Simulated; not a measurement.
# CsI: a single-point run

The task is a single-point run on CsI. The structure is shown as the input types it. The cell is built on a prototype (zincblende) and needn't be the phase found in nature.

Computed with an electronic-structure code (density functional or hybrid calculation with the settings of its input, plane waves (as first typed), unless a step's input says otherwise).

## 1. Starting point

It takes space group F-43m (No. 216, cubic). The conventional cell has a = 8.742 Å, b = 8.742 Å, c = 8.742 Å, α = 90.00°, β = 90.00°, γ = 90.00°. Cs (site symmetry -43m) is surrounded by 4 I at 3.79 Å. I (site symmetry -43m) is surrounded by 4 Cs at 3.79 Å.

The cell carries a charge of +0.1 e.

Coordinates:

```
CELL_PARAMETERS angstrom
0.00000 4.37102 4.37102
4.37102 0.00000 4.37102
4.37102 4.37102 0.00000
ATOMIC_POSITIONS crystal
Cs 0.00000 0.00000 0.00000
I 0.25000 0.25000 0.25000
```

## 2. Input and run

Contents of input.yaml:

```yaml
crystal:
  lattice:
    - [0.0, 4.371024921, 4.371024921]
    - [4.371024921, 0.0, 4.371024921]
    - [4.371024921, 4.371024921, 0.0]
  atoms:
    - { symbol: Cs, position: [0.0, 0.0, 0.0] }
    - { symbol: I, position: [0.25, 0.25, 0.25] }
kpoints:
  mp_grid: { grid: [4, 4, 4] }
hamiltonian:
  xc: pbe
scf:
  occupations: { method: fixed }
  n_extra_bands: 4
  max_iter: 77
output:
  forces: true
  stress: true
  eigenvalues: true
total_charge: 0.1
```

Run with:

```
$ dft run input.yaml --threads 4 --pin off --max-ram 3686MiB --backend cpu --events-out ev --progress --plain --runs-dir out
```

Q: Will this input give a usable result? If not, why, and what should change?

The run ended at the input check. It says: «inconsistent input (total_charge, scf.occupations.method): 0.1 gives a fractional electron count (25.900) which fixed/explicit occupations and the σ = 0 step fill (a smearing width below the step floor) cannot realise ...»

The typed charge leaves an electron count that fixed occupations can't fill in whole bands.

Remedy: remove the charge, or use smearing if the charged cell is meant.

The run behind this (2 atoms in its input) lasted 0.07 s of wall time on 4 threads (processor not recorded). The program was a development build.
